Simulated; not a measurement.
# SnBi3: one candidate structure, part 2 of 2

Where does SnBi3 go from the start given, Cu3Au (L1_2) type (Pm-3m, No. 221)?

DFT PBE, scalar-relativistic, plane waves, PAW. Earlier steps stand in the parts before.

### Step 4. Changing settings: mp_grid.grid [8, 8, 8]

input.yaml reads:

```yaml
crystal:
  lattice:
    - [4.993725513, 0.0, 0.0]
    - [0.0, 4.993725513, 0.0]
    - [0.0, 0.0, 4.993725513]
  atoms:
    - { symbol: Sn, position: [0.0, 0.0, 0.0] }
    - { symbol: Bi, position: [0.0, 0.5, 0.5] }
    - { symbol: Bi, position: [0.5, 0.0, 0.5] }
    - { symbol: Bi, position: [0.5, 0.5, 0.0] }
basis:
  ecutwfc: 420
kpoints:
  mp_grid: { grid: [8, 8, 8] }
hamiltonian:
  xc: pbe
scf:
  occupations: { method: gaussian, width: 0.1 }
output:
  forces: true
  eigenvalues: true
  stress: true
```

On the command line:

```
$ dft run input.yaml --threads 1 --pin off --max-ram 2560MiB --backend cpu --events-out ev --progress --plain --runs-dir out
```

Standard output:

```text
Warning: RAYON_NUM_THREADS=1 ignored (pool sized by the plan → 1); use --threads N
Engine: dft, aarch64-unknown-linux-gnu
Pseudopotentials: kind: paw
Pseudopotential: Sn, paw, valence charge 14, recommended cutoff 420 eV (normal), Sn.paw
Pseudopotential: Bi, paw, valence charge 15, recommended cutoff 420 eV (normal), Bi.paw
Functional definition: PBE
  parameter kappa = 0.804
  parameter beta = 0.06672455060314922
  exchange = pbe_x(kappa = kappa, mu = beta*pi^2/3)
  correlation = pbe_c(beta = beta)
Crystal: 4 atoms, lattice volume = 124.530 Å³
Basis set: ecut = 420 eV, 2469 PW (Γ), exchange–correlation on 72×72×72 points (8 copies of the dense FFT grid, shifted against one another)
Bands: 36, of which v1, the nominal top of the filled ones, is band 30 counted from 1 (29 counted from 0)
Symmetry: 48 space group operations
Space group: Pm-3m (ITA 221), of the structure as read, at distance tolerance 5.0e-5 Å
k-points: 35 of 512
Non-local potential: Sn, projectors of the file, l = 0: 2, l = 1: 2, l = 2: 2, l = 3: 2
Non-local potential: Bi, projectors of the file, l = 0: 2, l = 1: 2, l = 2: 2, l = 3: 2
PAW form: soft (Blöchl's): semilocal exchange-correlation on the pseudo side does not see the compensation charge
PAW one-centre angular grid: Sn, 590 points (default); XC on 64 Gauss nodes
PAW one-centre angular grid: Bi, 590 points (default); XC on 64 Gauss nodes
Initial density: superposition of atomic densities (neutral atoms: chi_scale 0, normalization atom), corrected by the library's trained network
Initial wavefunctions: pseudopotential atomic-orbital guess
Functional: x = pbe(κ = 0.804, μ = 0.2195149727645171), c = pbe(β = 0.06672455060314922)
SCF iter   1: F=—  HF=-43213.322985 eV  |F-HF|=—  |Δ(HF+E_count)|=         —  Δρ=1.25e-3  dr2=2.89e-3  ethr=1.77e-3  ⟨swp⟩=6.8  Hψ=5623  notcnv=0
preconditioner: auto → Kerker (q_TF=auto, 2.409 Å⁻¹)  [metal: Δε(μ)=0.034 eV  Ē_g=19.372 eV  σ=0.100 eV  W_gap=0.19  n_scr=26 (ndim 8)  ℏωp=25.6 eV  f_vac=0.000  D(μ)=1.93/eV (n_scr^D=6)]
SCF iter   2: F=—  HF=-43213.322275 eV  |F-HF|=—  |Δ(HF+E_count)|=   7.10e-4  Δρ=7.61e-4  dr2=1.14e-3  ethr=4.89e-6  ⟨swp⟩=2.1  Hψ=2588  notcnv=0  defer=1
SCF iter   3: F=—  HF=-43213.322198 eV  |F-HF|=—  |Δ(HF+E_count)|=   7.78e-5  Δρ=1.90e-4  dr2=7.70e-5  ethr=1.94e-6  ⟨swp⟩=2.0  Hψ=1460  notcnv=0  defer=1
SCF iter   4: F=—  HF=-43213.322130 eV  |F-HF|=—  |Δ(HF+E_count)|=   6.79e-5  Δρ=6.77e-5  dr2=8.60e-6  ethr=1.30e-7  ⟨swp⟩=2.3  Hψ=1838  notcnv=0  defer=1
SCF iter   5: F=—  HF=-43213.322130 eV  |F-HF|=—  |Δ(HF+E_count)|=   7.53e-7  Δρ=2.06e-5  dr2=7.09e-7  ethr=1.46e-8  ⟨swp⟩=2.3  Hψ=2111  notcnv=0  defer=1
SCF iter   6: F=-43213.322130 eV  HF=-43213.322130 eV  |F-HF|=1.35e-8  |Δ(HF+E_count)|=   3.53e-9  Δρ=5.65e-6  dr2=3.51e-8  ethr=1.69e-10  ⟨swp⟩=9.0  Hψ=6118  notcnv=0
SCF 1 converged in 6 iterations: F = -43213.322130 eV  dr2 = 3.51e-8
SCF converged after 6 iterations
Free energy (F): -43213.322130 eV
Harris-Foulkes:  -43213.322130 eV  (|F-HF|=1.35e-8)
Internal energy: -43213.312623 eV  (E = F + TS)
E sigma→0 (E₀):  -43213.317377 eV
Entropy (-TS):   -0.009507 eV (-2.377 meV/atom)
Fermi energy:    11.203054 eV
--- Per-component energies (eV) ---
  E_band       = -354.000350
  E_kinetic    = 1090.236395
  E_local      = -5118.235150  (includes V_loc(G=0)·N_el)
  E_nonlocal   = 1646.766475
  E_hartree    = 1882.373465
  E_xc         = -836.789730
  E_vxc        = -528.864918  (∫ρ·V_xc dr)
  E_paw        = -36122.581362  (= ΣΔE_a)
  E_vpaw       = -1208.656602  (= ΣTr[D̂ρ^β])
  E_aug_tail   = -0.001277  (compensation charges beyond the density's cutoff)
  E_ewald      = -5755.081438
  E_smearing   = -0.009507  (= −TS)
  E_closure    = -0.000000  (closes the sum)
  Σ components = -43213.322130   (vs F -43213.322130, Δ=0.00e0)
--- Forces (eV/Å), atoms counted from 1 ---
  atom   1  Sn    -0.00000000     0.00000000    -0.00000000
  atom   2  Bi     0.00000000     0.00000000     0.00000000
  atom   3  Bi     0.00000000    -0.00000000     0.00000000
  atom   4  Bi    -0.00000000     0.00000000     0.00000000
  max |Σ_I F_I| component: 7.06e-29 eV/Å
--- Stress (GPa, compression-positive) ---
       -0.189840       0.000000       0.000000
       -0.000000      -0.189840       0.000000
        0.000000       0.000000      -0.189840
  P = ⅓ Tr σ = -0.1898 GPa (-1.898 kbar)
--- Band table (eV; the first three rows and the last of 35) ---
  k-point 0: bands = ["-11.9580", "-11.9580", "-11.9580", "-11.9415", "-11.8710", "-11.8710", "-11.8296", "-11.8296", "-11.8296", "-11.8206", "-11.8206", "-11.7562", "-11.7510", "-11.7510", "-11.7510", "-10.5508", "-10.5508", "-10.5464", "-10.5464", "-10.5464", "-1.9606", "1.5806", "1.5806", "5.0631", "6.9575", "6.9575", "6.9575", "11.6326", "11.6326", "11.6326", "12.0829", "12.0829", "12.0829", "15.2968", "15.2968", "15.5730"]
  k-point 1: bands = ["-11.9571", "-11.9506", "-11.9506", "-11.9372", "-11.8704", "-11.8670", "-11.8306", "-11.8292", "-11.8292", "-11.8243", "-11.8204", "-11.7598", "-11.7589", "-11.7589", "-11.7510", "-10.5510", "-10.5507", "-10.5475", "-10.5475", "-10.5464", "-1.8772", "1.3687", "1.5919", "4.8533", "7.0666", "7.0666", "7.5348", "11.3026", "11.3530", "11.3530", "11.7170", "12.0449", "12.0449", "15.4809", "15.8969", "15.9563"]
  k-point 2: bands = ["-11.9548", "-11.9292", "-11.9292", "-11.9254", "-11.8689", "-11.8559", "-11.8347", "-11.8328", "-11.8286", "-11.8286", "-11.8199", "-11.7811", "-11.7811", "-11.7699", "-11.7510", "-10.5514", "-10.5506", "-10.5500", "-10.5500", "-10.5466", "-1.6324", "0.8300", "1.6195", "4.6188", "7.3894", "7.3894", "8.7511", "10.5087", "10.5087", "10.7124", "11.0849", "12.3074", "12.3074", "14.6901", "15.3609", "15.3609"]
  k-point 34: bands = ["-11.9095", "-11.9095", "-11.9095", "-11.8954", "-11.8954", "-11.8954", "-11.8823", "-11.8288", "-11.8288", "-11.8288", "-11.8113", "-11.8113", "-11.7600", "-11.7600", "-11.7600", "-10.5528", "-10.5528", "-10.5528", "-10.5465", "-10.5465", "0.4755", "0.4755", "0.4755", "4.2730", "5.8840", "6.2357", "6.2357", "6.2357", "14.5457", "14.5457", "14.6470", "14.6470", "14.6470", "15.4159", "15.4159", "15.4159"]
```

It took 8.6 s on 1 thread of Arm Neoverse V2, shared host; peak memory 0.41 GiB.

| run | ending | energy change | pressure (GPa) | gap (eV) | force (eV/Å) | cycles | time |
| --- | --- | --- | --- | --- | --- | --- | --- |
| step 3 | converged | 0 | 0.0 | 0.00 | 0.00 | - | 59 s |
| variant | converged | -1.9 meV/atom | -0.2 | 0.00 | 0.00 | 6 | 8.6 s |

Changing the k-point mesh moves the energy by -1.9 meV/atom. Sampling errors of the energy have no fixed sign.

### Step 5. Results

The summary covers parts 1 to 2. Changes of volume or cell count from the first structure of part 1.

Formation energies count from the elements, computed with the same settings in runs not shown here.

```
                          quantity                                                                      value
                              cell  a = 4.994 Å, b = 4.994 Å, c = 4.994 Å, α = 90.00°, β = 90.00°, γ = 90.00°
                       space group                                                            Pm-3m (No. 221)
                            volume                                                              31.13 Å³/atom
                   gap on the mesh                                                               none (metal)
formation energy from the elements                                                             +0.138 eV/atom
```

What this shows: The space group stayed Pm-3m, and from the first guess the volume went from 30.55 to 31.13 Å³/atom. The formation energy of +0.14 eV/atom is positive, so the elements lie lower than this structure; another structure of the compound can lie lower. The runs treat Bi without spin-orbit coupling.
